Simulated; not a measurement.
# AsOsPt5 (element-swapped structure): how the settings move a single-point run

How sensitive is a single-point run of AsOsPt5 (element-swapped structure) to its settings? A reference run comes first, then four runs with altered input.

Program: an electronic-structure code. Level of theory: reference: DFT PBE, plane waves, PAW, scalar-relativistic, no spin polarisation. These are calculated values, not measurements.

### 1 Starting point

The structure is tetragonal, space group P4/mmm (No. 123). Conventional cell: a = 3.930 Å, b = 3.930 Å, c = 7.090 Å, α = 90.00°, β = 90.00°, γ = 90.00°. Around Pt (site symmetry 2mm) lie 2 As at 2.51 Å and 6 Pt at 2.78 to 2.79 Å and 2 Os at 2.79 Å. Pt (site symmetry 4/mmm) has 4 Os at 2.78 Å and 8 Pt at 2.79 Å as nearest neighbours. As (site symmetry 4/mmm) has 8 Pt at 2.51 Å as nearest neighbours. Around Os (site symmetry 4/mmm) lie 12 Pt at 2.78 to 2.79 Å.

Coordinates:

```
Pt As Os
1.0
     3.92968    0.00000    0.00000
     0.00000    3.92968    0.00000
     0.00000    0.00000    7.08987
Pt As Os
5 1 1
Direct
  0.00000 0.50000 0.27938
  0.50000 0.00000 0.27938
  0.00000 0.50000 0.72062
  0.50000 0.00000 0.72062
  0.00000 0.00000 0.00000
  0.00000 0.00000 0.50000
  0.50000 0.50000 0.00000
```

### 2 Reference

input.yaml

```yaml
crystal:
  lattice:
    - [3.929677, 0.0, 0.0]
    - [0.0, 3.929677, 0.0]
    - [0.0, 0.0, 7.089874]
  atoms:
    - { symbol: Pt, position: [0.0, 0.5, 0.27938] }
    - { symbol: Pt, position: [0.5, 0.0, 0.27938] }
    - { symbol: Pt, position: [0.0, 0.5, 0.72062] }
    - { symbol: Pt, position: [0.5, 0.0, 0.72062] }
    - { symbol: Pt, position: [0.0, 0.0, 0.0] }
    - { symbol: As, position: [0.0, 0.0, 0.5] }
    - { symbol: Os, position: [0.5, 0.5, 0.0] }
  symmetry: { tolerance: 0.0003 }
kpoints:
  mp_grid: { grid: [5, 5, 3], shift: [0, 0, 0] }
magnetization:
  spin_polarized: false
scf:
  occupations: { method: fermi_dirac }
hamiltonian:
  pseudopotentials: { kind: paw }
  xc: pbe
basis:
  ecutwfc: 420
output:
  forces: true
  stress: true
  eigenvalues: true
```

Command:

```console
$ dft run input.yaml --threads 1 --pin off --max-ram 2560MiB --backend cpu --events-out ev --progress --plain --runs-dir out
```

The program printed (excerpt; [...] marks lines left out):

```text
Warning: RAYON_NUM_THREADS=1 ignored (pool sized by the plan → 1); use --threads N
[...]
Pseudopotentials: kind: paw
Pseudopotential: Pt, paw, valence charge 18, recommended cutoff 420 eV (normal), Pt.paw
Pseudopotential: As, paw, valence charge 15, recommended cutoff 420 eV (normal), As.paw
Pseudopotential: Os, paw, valence charge 16, recommended cutoff 420 eV (normal), Os.paw
Functional definition: PBE
[...]
Crystal: 7 atoms, lattice volume = 109.484 Å³
Basis set: ecut = 420 eV, 2159 PW (Γ), exchange–correlation on 54×54×96 points (8 copies of the dense FFT grid, shifted against one another)
Bands: 73, of which v1, the nominal top of the filled ones, is band 61 counted from 1 (60 counted from 0)
Symmetry: 16 space group operations
Space group: P4/mmm (ITA 123), of the structure as read, at distance tolerance 1.4e-3 Å
k-points: 12 of 75
[...]
SCF iter   1: F=—  HF=-78854.980292 eV  |F-HF|=—  |Δ(HF+E_count)|=         —  Δρ=1.02e-2  dr2=1.06e-1  ethr=1.77e-3  ⟨swp⟩=5.8  Hψ=2992  notcnv=0  defer=5
[...]
SCF iter   9: F=-78854.973944 eV  HF=-78854.973944 eV  |F-HF|=3.20e-10  |Δ(HF+E_count)|=   1.16e-8  Δρ=4.78e-6  dr2=1.98e-8  ethr=8.26e-11  ⟨swp⟩=9.4  Hψ=3163  notcnv=0
[...]
SCF converged after 9 iterations
Free energy (F): -78854.973944 eV
[...]
E sigma→0 (E₀):  -78854.812847 eV
Entropy (-TS):   -0.322194 eV (-46.028 meV/atom)
Fermi energy:    21.929351 eV
[...]
--- Forces (eV/Å), atoms counted from 1 ---
  atom   1  Pt     0.00000000     0.00000000    -0.33530182
  atom   2  Pt     0.00000000     0.00000000    -0.33530182
  atom   3  Pt     0.00000000     0.00000000     0.33530182
  atom   4  Pt     0.00000000     0.00000000     0.33530182
  atom   5  Pt     0.00000000     0.00000000     0.00000000
  atom   6  As    -0.00000000    -0.00000000     0.00000000
  atom   7  Os     0.00000000     0.00000000     0.00000000
[...]
--- Stress (GPa, compression-positive) ---
        8.068612       0.000000       0.000000
        0.000000       8.068612       0.000000
        0.000000       0.000000      11.210917
  P = ⅓ Tr σ = 9.1160 GPa (91.160 kbar)
--- Band table (eV; the first three rows and the last of 12) ---
[...]
```

Wall time 3.6 s (1 thread of an x86-64 CPU, shared host); peak memory 0.56 GiB.

### 3 Changed: mp_grid.shift [0.5, 0.5, 0.5], scf.algorithm density_mixing

input.yaml, as its differences from that of step 2:

```diff
@@ -15,3 +15,3 @@
 kpoints:
-  mp_grid: { grid: [5, 5, 3], shift: [0, 0, 0] }
+  mp_grid: { grid: [5, 5, 3], shift: [0.5, 0.5, 0.5] }
 magnetization:
@@ -20,2 +20,3 @@
   occupations: { method: fermi_dirac }
+  algorithm: density_mixing
 hamiltonian:
@@ -29 +30,5 @@
   eigenvalues: true
+  write_density: true
+  write_potential: true
+  elf: true
+  volumetric_format: npy
```

Command:

```console
$ dft run input.yaml --threads 1 --pin off --max-ram 2560MiB --backend cpu --events-out ev --progress --plain --runs-dir out
```

The program printed (excerpt; [...] marks lines left out):

```text
Warning: RAYON_NUM_THREADS=1 ignored (pool sized by the plan → 1); use --threads N
[...]
[... 5 set-up lines as earlier in the session ...]
[...]
Crystal: 7 atoms, lattice volume = 109.484 Å³
Basis set: ecut = 420 eV, 2159 PW (Γ), exchange–correlation on 54×54×96 points (8 copies of the dense FFT grid, shifted against one another)
Bands: 73, of which v1, the nominal top of the filled ones, is band 61 counted from 1 (60 counted from 0)
[... 2 set-up lines as earlier in the session ...]
k-points: 12 of 75
[...]
SCF iter   9: F=-78854.947844 eV  HF=-78854.947845 eV  |F-HF|=1.18e-8  |Δ(HF+E_count)|=   1.11e-8  Δρ=4.11e-6  dr2=2.01e-8  ethr=8.26e-11  ⟨swp⟩=13.0  Hψ=5806  notcnv=0
[...]
SCF converged after 9 iterations
Free energy (F): -78854.947844 eV
[...]
E sigma→0 (E₀):  -78854.784005 eV
Entropy (-TS):   -0.327680 eV (-46.811 meV/atom)
Fermi energy:    21.903518 eV
[...]
--- Forces (eV/Å), atoms counted from 1 ---
  atom   1  Pt     0.00000000     0.00000000    -0.37219932
  atom   2  Pt     0.00000000     0.00000000    -0.37219932
  atom   3  Pt     0.00000000     0.00000000     0.37219932
  atom   4  Pt     0.00000000     0.00000000     0.37219932
  atom   5  Pt     0.00000000     0.00000000     0.00000000
  atom   6  As     0.00000000     0.00000000     0.00000000
  atom   7  Os    -0.00000000     0.00000000     0.00000000
[...]
--- Stress (GPa, compression-positive) ---
        7.892157       0.000000       0.000000
        0.000000       7.892157       0.000000
        0.000000       0.000000      11.411630
  P = ⅓ Tr σ = 9.0653 GPa (90.653 kbar)
--- Band table (eV; the first three rows and the last of 12) ---
[...]
```

It took 4.8 s on 1 thread of an x86-64 CPU, shared host; peak memory 0.55 GiB.

Changing the k-point mesh and solver moves the energy by +3.7 meV/atom, and the largest force goes from 0.34 to 0.37 eV/Å. Sampling errors of the energy have no fixed sign. Of the settings changed, the mesh is the one that moves energies this far.

### 4 Changed: n_extra_bands 4

input.yaml, as its differences from that of step 2:

```diff
@@ -20,2 +20,3 @@
   occupations: { method: fermi_dirac }
+  n_extra_bands: 4
 hamiltonian:
```

Command:

```console
$ dft run input.yaml --threads 1 --pin off --max-ram 2560MiB --backend cpu --events-out ev --progress --plain --runs-dir out
```

The program printed (excerpt; [...] marks lines left out):

```text
Warning: RAYON_NUM_THREADS=1 ignored (pool sized by the plan → 1); use --threads N
scf.n_extra_bands = 4 over 61 filled bands (N_el = 121.0): the run solves 65 bands
[...]
[... 5 set-up lines as earlier in the session ...]
[...]
Crystal: 7 atoms, lattice volume = 109.484 Å³
Basis set: ecut = 420 eV, 2159 PW (Γ), exchange–correlation on 54×54×96 points (8 copies of the dense FFT grid, shifted against one another)
Bands: 65, of which v1, the nominal top of the filled ones, is band 61 counted from 1 (60 counted from 0)
[... 2 set-up lines as earlier in the session ...]
[...]
SCF converged after 9 iterations
Free energy (F): -78854.973944 eV
[...]
E sigma→0 (E₀):  -78854.812847 eV
Entropy (-TS):   -0.322193 eV (-46.028 meV/atom)
Fermi energy:    21.929349 eV
[...]
--- Forces (eV/Å), atoms counted from 1 ---
  atom   1  Pt     0.00000000     0.00000000    -0.33530506
  atom   2  Pt     0.00000000     0.00000000    -0.33530506
  atom   3  Pt     0.00000000     0.00000000     0.33530506
  atom   4  Pt     0.00000000     0.00000000     0.33530506
  atom   5  Pt     0.00000000     0.00000000     0.00000000
  atom   6  As     0.00000000     0.00000000     0.00000000
  atom   7  Os    -0.00000000    -0.00000000     0.00000000
[...]
--- Stress (GPa, compression-positive) ---
        8.068623       0.000000       0.000000
        0.000000       8.068623       0.000000
        0.000000       0.000000      11.210883
  P = ⅓ Tr σ = 9.1160 GPa (91.160 kbar)
--- Band table (eV; the first three rows and the last of 12) ---
[...]
```

It took 4 s on 1 thread of an x86-64 CPU, shared host; peak memory 0.56 GiB.

Energy and cycle count are those of the reference, so the change (band count) left the result and the number of cycles as they were.

### 5 Changed: xc r2scan

input.yaml, as its differences from that of step 2:

```diff
@@ -22,3 +22,3 @@
   pseudopotentials: { kind: paw }
-  xc: pbe
+  xc: r2scan
 basis:
@@ -29 +29,5 @@
   eigenvalues: true
+  write_density: true
+  write_potential: true
+  elf: true
+  volumetric_format: npy
```

Command:

```console
$ dft run input.yaml --threads 1 --pin off --max-ram 2560MiB --backend cpu --events-out ev --progress --plain --runs-dir out
```

The program printed (excerpt; [...] marks lines left out):

```text
Warning: basis.ecutwfc = 420 eV is below the records' recommended 500 eV, and the density's cutoff is lower with it unless basis.ecutrho_ratio is high enough to keep the records' density cutoff: compare with a run at a higher cutoff
Warning: RAYON_NUM_THREADS=1 ignored (pool sized by the plan → 1); use --threads N
[...]
[... 1 set-up line as earlier in the session ...]
Pseudopotential: Pt, paw, valence charge 18, recommended cutoff 500 eV (meta_gga), Pt.paw
Pseudopotential: As, paw, valence charge 15, recommended cutoff 500 eV (meta_gga), As.paw
Pseudopotential: Os, paw, valence charge 16, recommended cutoff 500 eV (meta_gga), Os.paw
Functional definition: r2SCAN
[...]
Crystal: 7 atoms, lattice volume = 109.484 Å³
Basis set: ecut = 420 eV, 2159 PW (Γ), exchange–correlation on 108×108×192 points (64 copies of the dense FFT grid, shifted against one another)
Bands: 73, of which v1, the nominal top of the filled ones, is band 61 counted from 1 (60 counted from 0)
[... 1 set-up line as earlier in the session ...]
[...]
SCF iter   9: F=-78945.433734 eV  HF=-78945.433734 eV  |F-HF|=3.28e-8  |Δ(HF+E_count)|=   6.85e-8  Δρ=4.14e-6  dr2=4.26e-8  dr2_τ=8.00e-10  ethr=8.26e-11  ⟨swp⟩=13.6  Hψ=5453  notcnv=0
[...]
SCF converged after 9 iterations
Free energy (F): -78945.433734 eV
[...]
E sigma→0 (E₀):  -78945.282998 eV
Entropy (-TS):   -0.301471 eV (-43.067 meV/atom)
Fermi energy:    21.733801 eV
[...]
--- Forces (eV/Å), atoms counted from 1 ---
  atom   1  Pt     0.00000000     0.00000000    -0.39184562
  atom   2  Pt     0.00000000     0.00000000    -0.39184562
  atom   3  Pt     0.00000000     0.00000000     0.39184562
  atom   4  Pt     0.00000000     0.00000000     0.39184562
  atom   5  Pt     0.00000000    -0.00000000     0.00000000
  atom   6  As     0.00000000     0.00000000     0.00000000
  atom   7  Os    -0.00000000     0.00000000     0.00000000
[...]
--- Stress (GPa, compression-positive) ---
        2.199833       0.000000       0.000000
        0.000000       2.199833       0.000000
        0.000000       0.000000       5.810373
  P = ⅓ Tr σ = 3.4033 GPa (34.033 kbar)
--- Band table (eV; the first three rows and the last of 12) ---
[...]
```

It took 8.5 s on 1 thread of an x86-64 CPU, shared host; peak memory 0.69 GiB.

After a change of functional the difference of the totals has no physical meaning; the pressure goes from 9.1 to 3.4 GPa and the largest force goes from 0.34 to 0.39 eV/Å. The cutoff is under what these potentials recommend, as the log warns, so basis error is mixed in.

### 6 Changing settings: ecutwfc 500 eV

input.yaml, as its differences from that of step 2:

```diff
@@ -24,3 +24,3 @@
 basis:
-  ecutwfc: 420
+  ecutwfc: "500 eV"
 output:
```

Command:

```console
$ dft run input.yaml --threads 1 --pin off --max-ram 2560MiB --backend cpu --events-out ev --progress --plain --runs-dir out
```

The program printed (excerpt; [...] marks lines left out):

```text
Warning: RAYON_NUM_THREADS=1 ignored (pool sized by the plan → 1); use --threads N
[...]
[... 5 set-up lines as earlier in the session ...]
[...]
Crystal: 7 atoms, lattice volume = 109.484 Å³
Basis set: ecut = 500 eV, 2785 PW (Γ), exchange–correlation on 60×60×108 points (8 copies of the dense FFT grid, shifted against one another)
Bands: 73, of which v1, the nominal top of the filled ones, is band 61 counted from 1 (60 counted from 0)
[... 2 set-up lines as earlier in the session ...]
k-points: 12 of 75
[...]
SCF iter   9: F=-78854.985236 eV  HF=-78854.985236 eV  |F-HF|=4.37e-9  |Δ(HF+E_count)|=   7.86e-9  Δρ=4.25e-6  dr2=1.99e-8  ethr=8.26e-11  ⟨swp⟩=9.7  Hψ=3234  notcnv=0
[...]
SCF converged after 9 iterations
Free energy (F): -78854.985236 eV
[...]
E sigma→0 (E₀):  -78854.824137 eV
Entropy (-TS):   -0.322200 eV (-46.029 meV/atom)
Fermi energy:    21.929075 eV
[...]
--- Forces (eV/Å), atoms counted from 1 ---
  atom   1  Pt     0.00000000     0.00000000    -0.33638765
  atom   2  Pt     0.00000000     0.00000000    -0.33638765
  atom   3  Pt     0.00000000     0.00000000     0.33638765
  atom   4  Pt     0.00000000     0.00000000     0.33638765
  atom   5  Pt     0.00000000     0.00000000     0.00000000
  atom   6  As     0.00000000    -0.00000000     0.00000000
  atom   7  Os     0.00000000     0.00000000     0.00000000
[...]
--- Stress (GPa, compression-positive) ---
        8.050555       0.000000       0.000000
        0.000000       8.050555       0.000000
        0.000000       0.000000      11.200022
  P = ⅓ Tr σ = 9.1004 GPa (91.004 kbar)
--- Band table (eV; the first three rows and the last of 12) ---
[...]
```

Wall time 4.7 s (1 thread of an x86-64 CPU, shared host); peak memory 0.6 GiB.

Changing the cutoff moves the energy by -1.6 meV/atom. More plane waves (500 against 420 eV) lower the energy, so the reference carries about that much basis error.

### 7 All runs together

```csv
run,ending,energy change,pressure (GPa),gap (eV),force (eV/Å),cycles,time
reference,converged,0,9.1,0.00,0.34,9,3.6 s
"1: mp_grid.shift [0.5, 0.5, 0.5], scf.algorithm density_mixing",converged,+3.7 meV/atom,9.1,0.00,0.37,9,4.8 s
2: n_extra_bands 4,converged,0.0 meV/atom,9.1,0.00,0.34,9,4 s
3: xc r2scan,converged,not comparable,3.4,0.00,0.39,9,8.5 s
4: ecutwfc 500 eV,converged,-1.6 meV/atom,9.1,0.00,0.34,9,4.7 s
```

Times don't compare one to one where runs were asked for different outputs or read a saved state (see the inputs); cycles may leave out searches for a lower state.

Residual by cycle in the longest SCF loop of each run; runs are numbered as in the table. The quantity is the density residual dr2, in eV.

```csv
cycle,reference,run 1,run 2,run 3,run 4
1,0.106,0.0627,0.106,0.161,0.106
2,0.024,0.00951,0.0244,0.0477,0.0243
3,0.0101,0.00425,0.0102,0.00478,0.0103
4,0.00248,9.2e-4,0.00253,6.0e-4,0.00252
5,2.3e-4,1.5e-4,2.4e-4,1.7e-4,2.3e-4
6,6.8e-5,3.4e-5,7.3e-5,1.3e-5,6.6e-5
7,7.0e-6,7.3e-6,7.1e-6,3.7e-6,6.4e-6
8,4.6e-7,4.2e-7,6.5e-7,1.4e-7,3.6e-7
9,2.0e-8,2.0e-8,1.7e-8,4.3e-8,2.0e-8
```

What this shows: Of the converged runs whose energies compare with the reference's, «mp_grid.shift [0.5, 0.5, 0.5], scf.algorithm density_mixing» moves the energy most (+3.7 meV/atom) and «n_extra_bands 4» least (0.0 meV/atom). Run 3 ran under the cutoff that the potentials recommend, as the log warns, so basis error is mixed into its values. The reference leaves spin out although Os can carry a moment, so its state need not be the lowest.

The reference is no final answer either: its mesh is coarse for a cell with so small a gap or none; the structure is made up and not relaxed.
